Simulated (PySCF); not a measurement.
# From one method to the next for Ra⁺, part 2 of 4

PySCF 2.14.0; each run moves one setting of the base script, with the edits that it forces. Earlier steps stand in the parts before.

## (4) B3pw91 (UKS)

Edit 2 changes functional: none (Hartree–Fock) → b3pw91; SCF type: UHF → UKS; step after the SCF: mp2 → analyze.

input.py reads:

```python
from pyscf import gto, dft

mol = gto.M(
    atom='Ra 0 0 0',
    basis='jorge-tzp-dkh',
    charge=1,
    spin=1,
    verbose=4,
)
mf = dft.UKS(mol, xc='b3pw91')
mf = mf.sfx2c1e()
mf.kernel()
mf.analyze()
print('orbital energies (hartree):', [e[max(0, n-3):n+3].round(4) for e, n in zip(mf.mo_energy, mol.nelec)])
```

Run with:

```console
$ python input.py
```

The program printed:

```text
[... 36 set-up lines left out, the same as in an earlier log ...]
XC functionals = b3pw91
    A. D. Becke.,  J. Chem. Phys. 98, 5648 (1993)
[... 15 set-up lines left out, the same as in an earlier log ...]
init E= -24941.4255309655
[... the frontier-level lines of each cycle are left out ...]

cycle= 1 E= -24955.2284748711  delta_E= -13.8  |g|= 0.893  |ddm|= 2.93
cycle= 2 E= -24955.2508922703  delta_E= -0.0224  |g|= 0.156  |ddm|= 1.55
cycle= 3 E= -24955.256647354  delta_E= -0.00576  |g|= 0.0542  |ddm|= 0.797
cycle= 4 E= -24955.2575552265  delta_E= -0.000908  |g|= 0.000923  |ddm|= 0.218
cycle= 5 E= -24955.257555693  delta_E= -4.67e-07  |g|= 5.7e-05  |ddm|= 0.00915
cycle= 6 E= -24955.2575556997  delta_E= -6.66e-09  |g|= 2.07e-06  |ddm|= 0.00164
cycle= 7 E= -24955.2575556997  delta_E=    0  |g|= 1.59e-07  |ddm|= 1.84e-05
Extra cycle  E= -24955.2575556997  delta_E= 7.28e-12  |g|= 4.98e-08  |ddm|= 3.73e-06
converged SCF energy = -24955.2575556997  <S^2> = 0.75022134  2S+1 = 2.0002213
**** SCF Summaries ****
Total Energy =                      -24955.257555699667137
Nuclear Repulsion Energy =               0.000000000000000
One-electron Energy =               -33843.929835059083416
Two-electron Energy =                 8888.672279359416279
Two-electron Coulomb Energy =         9333.499073624554512
DFT Exchange-Correlation Energy =     -444.826794265138915
**** MO energy ****
                             alpha | beta                alpha | beta
MO #1   energy= -3823.83864260588  | -3823.83845996722  occ= 1 | 1
MO #2   energy= -703.560495561062  | -703.56037472603   occ= 1 | 1
MO #3   energy= -599.807686902795  | -599.807643555097  occ= 1 | 1
MO #4   energy= -599.807686902787  | -599.80764355509   occ= 1 | 1
MO #5   energy= -599.807686902772  | -599.807643555075  occ= 1 | 1
MO #6   energy= -175.983146236793  | -175.982995655059  occ= 1 | 1
MO #7   energy= -146.586790687113  | -146.586723492878  occ= 1 | 1
MO #8   energy= -146.586790687088  | -146.586723492852  occ= 1 | 1
MO #9   energy= -146.58679068707   | -146.586723492834  occ= 1 | 1
MO #10  energy= -117.23670619925   | -117.236644671775  occ= 1 | 1
MO #11  energy= -117.236706199246  | -117.236644671771  occ= 1 | 1
MO #12  energy= -117.236706199238  | -117.236644671766  occ= 1 | 1
MO #13  energy= -117.236706199237  | -117.236644671763  occ= 1 | 1
MO #14  energy= -117.236706199235  | -117.236644671761  occ= 1 | 1
MO #15  energy= -43.9428302203978  | -43.9425802487558  occ= 1 | 1
MO #16  energy= -34.1243180832748  | -34.1241721102297  occ= 1 | 1
MO #17  energy= -34.1243180828731  | -34.1241721098269  occ= 1 | 1
MO #18  energy= -34.1243180826041  | -34.1241721095589  occ= 1 | 1
MO #19  energy= -21.9201844605811  | -21.9200310180546  occ= 1 | 1
MO #20  energy= -21.9201844605493  | -21.9200310180232  occ= 1 | 1
MO #21  energy= -21.9201844605426  | -21.9200310180167  occ= 1 | 1
MO #22  energy= -21.9201844605279  | -21.9200310180019  occ= 1 | 1
MO #23  energy= -21.9201844604392  | -21.9200310179121  occ= 1 | 1
MO #24  energy= -11.1816866174684  | -11.1815396271545  occ= 1 | 1
MO #25  energy= -11.1816866174575  | -11.1815396271432  occ= 1 | 1
MO #26  energy= -11.1816866174513  | -11.1815396271365  occ= 1 | 1
MO #27  energy= -11.1816866174482  | -11.1815396271302  occ= 1 | 1
MO #28  energy= -11.1816866174431  | -11.1815396271288  occ= 1 | 1
MO #29  energy= -11.1816866174341  | -11.1815396271204  occ= 1 | 1
MO #30  energy= -11.1816866174076  | -11.1815396270938  occ= 1 | 1
MO #31  energy= -9.34463658840936  | -9.34402492434105  occ= 1 | 1
MO #32  energy= -6.49020455769323  | -6.48970009577527  occ= 1 | 1
MO #33  energy= -6.49020455766246  | -6.48970009574455  occ= 1 | 1
MO #34  energy= -6.49020455761544  | -6.48970009569794  occ= 1 | 1
MO #35  energy= -2.68462936713039  | -2.68375095600591  occ= 1 | 1
MO #36  energy= -2.68462936709038  | -2.68375095596481  occ= 1 | 1
MO #37  energy= -2.68462936708807  | -2.68375095596265  occ= 1 | 1
MO #38  energy= -2.68462936706843  | -2.683750955943    occ= 1 | 1
MO #39  energy= -2.68462936705759  | -2.68375095593283  occ= 1 | 1
MO #40  energy= -1.54013570571952  | -1.53719295753659  occ= 1 | 1
MO #41  energy= -0.887588607090973 | -0.883043131059175 occ= 1 | 1
MO #42  energy= -0.887588607077499 | -0.883043131045231 occ= 1 | 1
MO #43  energy= -0.887588607069889 | -0.883043131038227 occ= 1 | 1
MO #44  energy= -0.30404547702838  | -0.238118069440185 occ= 1 | 0
MO #45  energy= -0.178611707671938 | -0.157772483017702 occ= 0 | 0
MO #46  energy= -0.178611707663978 | -0.157772483009127 occ= 0 | 0
MO #47  energy= -0.178611707660437 | -0.157772483008176 occ= 0 | 0
MO #48  energy= -0.178611707656638 | -0.157772483002366 occ= 0 | 0
MO #49  energy= -0.178611707650211 | -0.1577724829951   occ= 0 | 0
MO #50  energy= -0.0854361287165357 | -0.0699389162409183 occ= 0 | 0
MO #51  energy= 0.176049051779426  | 0.199032084577848  occ= 0 | 0
MO #52  energy= 0.176049051788419  | 0.199032084584613  occ= 0 | 0
MO #53  energy= 0.176049051801612  | 0.199032084599528  occ= 0 | 0
MO #54  energy= 0.3592120845541    | 0.375564010107476  occ= 0 | 0
MO #55  energy= 0.359212084559033  | 0.375564010113786  occ= 0 | 0
MO #56  energy= 0.359212084563185  | 0.375564010116632  occ= 0 | 0
MO #57  energy= 0.359212084568862  | 0.375564010121502  occ= 0 | 0
MO #58  energy= 0.359212084585995  | 0.375564010138634  occ= 0 | 0
MO #59  energy= 0.473990496176231  | 0.488456473120827  occ= 0 | 0
MO #60  energy= 0.876323276296989  | 0.877663717706954  occ= 0 | 0
MO #61  energy= 0.876323276334189  | 0.877663717743656  occ= 0 | 0
MO #62  energy= 0.876323276348302  | 0.877663717758251  occ= 0 | 0
MO #63  energy= 0.876323276350091  | 0.877663717759521  occ= 0 | 0
MO #64  energy= 0.876323276355228  | 0.877663717765043  occ= 0 | 0
MO #65  energy= 0.876323276361298  | 0.877663717770629  occ= 0 | 0
MO #66  energy= 0.87632327636917   | 0.877663717779192  occ= 0 | 0
MO #67  energy= 4116.29373878463   | 4116.2941007451    occ= 0 | 0

To work with the spin densities directly, `use mulliken_meta_spin()` only printing them here.

 ** Mulliken spin pop alpha/beta on meta-lowdin orthogonal AOs **
 ** Mulliken Spin Density (per AO)  **
spin_pop of  0 Ra 1s       -0.00000
spin_pop of  0 Ra 2s        0.00000
spin_pop of  0 Ra 3s        0.00000
spin_pop of  0 Ra 4s        0.00000
spin_pop of  0 Ra 5s        0.00000
spin_pop of  0 Ra 6s        0.00018
spin_pop of  0 Ra 7s        0.96947
spin_pop of  0 Ra 8s        0.02542
spin_pop of  0 Ra 9s        0.00042
spin_pop of  0 Ra 10s        0.00450
spin_pop of  0 Ra 2px      -0.00000
spin_pop of  0 Ra 2py      -0.00000
spin_pop of  0 Ra 2pz      -0.00000
spin_pop of  0 Ra 3px      -0.00000
spin_pop of  0 Ra 3py      -0.00000
spin_pop of  0 Ra 3pz      -0.00000
spin_pop of  0 Ra 4px       0.00000
spin_pop of  0 Ra 4py       0.00000
spin_pop of  0 Ra 4pz       0.00000
spin_pop of  0 Ra 5px       0.00000
spin_pop of  0 Ra 5py       0.00000
spin_pop of  0 Ra 5pz       0.00000
spin_pop of  0 Ra 6px       0.00055
spin_pop of  0 Ra 6py       0.00055
spin_pop of  0 Ra 6pz       0.00055
spin_pop of  0 Ra 7px      -0.00055
spin_pop of  0 Ra 7py      -0.00055
spin_pop of  0 Ra 7pz      -0.00055
spin_pop of  0 Ra 3dxy     -0.00000
spin_pop of  0 Ra 3dyz     -0.00000
spin_pop of  0 Ra 3dz^2    -0.00000
spin_pop of  0 Ra 3dxz     -0.00000
spin_pop of  0 Ra 3dx2-y2   -0.00000
spin_pop of  0 Ra 4dxy     -0.00000
spin_pop of  0 Ra 4dyz     -0.00000
spin_pop of  0 Ra 4dz^2    -0.00000
spin_pop of  0 Ra 4dxz     -0.00000
spin_pop of  0 Ra 4dx2-y2   -0.00000
spin_pop of  0 Ra 5dxy     -0.00001
spin_pop of  0 Ra 5dyz     -0.00001
spin_pop of  0 Ra 5dz^2    -0.00001
spin_pop of  0 Ra 5dxz     -0.00001
spin_pop of  0 Ra 5dx2-y2   -0.00001
spin_pop of  0 Ra 6dxy      0.00000
spin_pop of  0 Ra 6dyz      0.00000
spin_pop of  0 Ra 6dz^2     0.00000
spin_pop of  0 Ra 6dxz      0.00000
spin_pop of  0 Ra 6dx2-y2    0.00000
spin_pop of  0 Ra 7dxy      0.00001
spin_pop of  0 Ra 7dyz      0.00001
spin_pop of  0 Ra 7dz^2     0.00001
spin_pop of  0 Ra 7dxz      0.00001
spin_pop of  0 Ra 7dx2-y2    0.00001
spin_pop of  0 Ra 4f-3      0.00000
spin_pop of  0 Ra 4f-2      0.00000
spin_pop of  0 Ra 4f-1      0.00000
spin_pop of  0 Ra 4f+0      0.00000
spin_pop of  0 Ra 4f+1      0.00000
spin_pop of  0 Ra 4f+2      0.00000
spin_pop of  0 Ra 4f+3      0.00000
spin_pop of  0 Ra 5f-3     -0.00000
spin_pop of  0 Ra 5f-2     -0.00000
spin_pop of  0 Ra 5f-1     -0.00000
spin_pop of  0 Ra 5f+0     -0.00000
spin_pop of  0 Ra 5f+1     -0.00000
spin_pop of  0 Ra 5f+2     -0.00000
spin_pop of  0 Ra 5f+3     -0.00000
 ** Mulliken Spin Density (per atom)  **
spin density of  0 Ra =      1.00000
 ** Mulliken pop alpha/beta on meta-lowdin orthogonal AOs **
 ** Mulliken pop       alpha | beta **
pop of  0 Ra 1s        1.00000 | 1.00000
pop of  0 Ra 2s        0.99980 | 0.99980
pop of  0 Ra 3s        0.99985 | 0.99985
pop of  0 Ra 4s        0.99985 | 0.99985
pop of  0 Ra 5s        0.99986 | 0.99986
pop of  0 Ra 6s        0.99937 | 0.99919
pop of  0 Ra 7s        0.96963 | 0.00016
pop of  0 Ra 8s        0.02584 | 0.00042
pop of  0 Ra 9s        0.00078 | 0.00035
pop of  0 Ra 10s        0.00502 | 0.00052
pop of  0 Ra 2px       1.00000 | 1.00000
pop of  0 Ra 2py       1.00000 | 1.00000
pop of  0 Ra 2pz       1.00000 | 1.00000
pop of  0 Ra 3px       1.00000 | 1.00000
pop of  0 Ra 3py       1.00000 | 1.00000
pop of  0 Ra 3pz       1.00000 | 1.00000
pop of  0 Ra 4px       1.00000 | 1.00000
pop of  0 Ra 4py       1.00000 | 1.00000
pop of  0 Ra 4pz       1.00000 | 1.00000
pop of  0 Ra 5px       0.99995 | 0.99995
pop of  0 Ra 5py       0.99995 | 0.99995
pop of  0 Ra 5pz       0.99995 | 0.99995
pop of  0 Ra 6px       0.99922 | 0.99867
pop of  0 Ra 6py       0.99922 | 0.99867
pop of  0 Ra 6pz       0.99922 | 0.99867
pop of  0 Ra 7px       0.00082 | 0.00137
pop of  0 Ra 7py       0.00082 | 0.00137
pop of  0 Ra 7pz       0.00082 | 0.00137
pop of  0 Ra 3dxy      1.00000 | 1.00000
pop of  0 Ra 3dyz      1.00000 | 1.00000
pop of  0 Ra 3dz^2     1.00000 | 1.00000
pop of  0 Ra 3dxz      1.00000 | 1.00000
pop of  0 Ra 3dx2-y2    1.00000 | 1.00000
pop of  0 Ra 4dxy      0.99995 | 0.99995
pop of  0 Ra 4dyz      0.99995 | 0.99995
pop of  0 Ra 4dz^2     0.99995 | 0.99995
pop of  0 Ra 4dxz      0.99995 | 0.99995
pop of  0 Ra 4dx2-y2    0.99995 | 0.99995
pop of  0 Ra 5dxy      0.99910 | 0.99911
pop of  0 Ra 5dyz      0.99910 | 0.99911
pop of  0 Ra 5dz^2     0.99910 | 0.99911
pop of  0 Ra 5dxz      0.99910 | 0.99911
pop of  0 Ra 5dx2-y2    0.99910 | 0.99911
pop of  0 Ra 6dxy      0.00017 | 0.00017
pop of  0 Ra 6dyz      0.00017 | 0.00017
pop of  0 Ra 6dz^2     0.00017 | 0.00017
pop of  0 Ra 6dxz      0.00017 | 0.00017
pop of  0 Ra 6dx2-y2    0.00017 | 0.00017
pop of  0 Ra 7dxy      0.00079 | 0.00078
pop of  0 Ra 7dyz      0.00079 | 0.00078
pop of  0 Ra 7dz^2     0.00079 | 0.00078
pop of  0 Ra 7dxz      0.00079 | 0.00078
pop of  0 Ra 7dx2-y2    0.00079 | 0.00078
pop of  0 Ra 4f-3      0.99990 | 0.99990
pop of  0 Ra 4f-2      0.99990 | 0.99990
pop of  0 Ra 4f-1      0.99990 | 0.99990
pop of  0 Ra 4f+0      0.99990 | 0.99990
pop of  0 Ra 4f+1      0.99990 | 0.99990
pop of  0 Ra 4f+2      0.99990 | 0.99990
pop of  0 Ra 4f+3      0.99990 | 0.99990
pop of  0 Ra 5f-3      0.00010 | 0.00010
pop of  0 Ra 5f-2      0.00010 | 0.00010
pop of  0 Ra 5f-1      0.00010 | 0.00010
pop of  0 Ra 5f+0      0.00010 | 0.00010
pop of  0 Ra 5f+1      0.00010 | 0.00010
pop of  0 Ra 5f+2      0.00010 | 0.00010
pop of  0 Ra 5f+3      0.00010 | 0.00010
In total            44.00000 | 43.00000
 ** Mulliken atomic charges   ( Nelec_alpha | Nelec_beta ) **
charge of  0Ra =      1.00000  (    44.00000     43.00000 )
Dipole moment(X, Y, Z, Debye): -0.00000,  0.00000, -0.00000
orbital energies (hartree): [array([-0.8876, -0.8876, -0.304 , -0.1786, -0.1786, -0.1786]), array([-0.883 , -0.883 , -0.883 , -0.2381, -0.1578, -0.1578])]
```

Run time: 4.4 s. Hardware: 1 thread, shared host.

This run: E(SCF) = -24955.257556 Eh, 7 cycles, ⟨S²⟩ = 0.750.

## (5) SCF alone

Edit 3 changes step after the SCF: mp2 → none.

input.py reads:

```python
from pyscf import gto, scf

mol = gto.M(
    atom='Ra 0 0 0',
    basis='jorge-tzp-dkh',
    charge=1,
    spin=1,
    verbose=4,
)
mf = scf.UHF(mol)
mf = mf.sfx2c1e()
mf.kernel()
mf.dip_moment()
print('orbital energies (hartree):', [e[max(0, n-3):n+3].round(4) for e, n in zip(mf.mo_energy, mol.nelec)])
```

Run with:

```console
$ python input.py
```

The program printed:

```text
[... 19 set-up lines left out, the same as in an earlier log ...]
******** <class 'pyscf.x2c.sfx2c1e.sfX2C1eUHF'> ********
method = sfX2C1eUHF
[... 18 set-up lines left out, the same as in an earlier log ...]
init E= -24933.6250617844
[... the frontier-level lines of each cycle are left out ...]

cycle= 1 E= -24948.0045981321  delta_E= -14.4  |g|= 0.534  |ddm|= 1.91
cycle= 2 E= -24948.0216532255  delta_E= -0.0171  |g|= 0.0645  |ddm|= 0.955
cycle= 3 E= -24948.0226845029  delta_E= -0.00103  |g|= 0.0104  |ddm|= 0.265
cycle= 4 E= -24948.0227362203  delta_E= -5.17e-05  |g|= 0.00145  |ddm|= 0.076
cycle= 5 E= -24948.022745005  delta_E= -8.78e-06  |g|= 0.000231  |ddm|= 0.058
cycle= 6 E= -24948.0227451536  delta_E= -1.49e-07  |g|= 1e-05  |ddm|= 0.00807
cycle= 7 E= -24948.0227451537  delta_E= -1.53e-10  |g|= 1.38e-06  |ddm|= 0.000236
Extra cycle  E= -24948.0227451537  delta_E= 2.18e-11  |g|= 4.58e-07  |ddm|= 3.45e-05
converged SCF energy = -24948.0227451537  <S^2> = 0.7503427  2S+1 = 2.0003427
Dipole moment(X, Y, Z, Debye): -0.00000,  0.00000, -0.00000
orbital energies (hartree): [array([-1.0291, -1.0291, -0.3415, -0.05  , -0.0496, -0.0496]), array([-1.025 , -1.025 , -1.025 , -0.1522, -0.0366, -0.0305])]
```

Wall time 2.1 s (1 thread, shared host).

This run: E(SCF) = -24948.022745 Eh (no change), 7 cycles, ⟨S²⟩ = 0.750.

(Continued in part 3 of 4.)
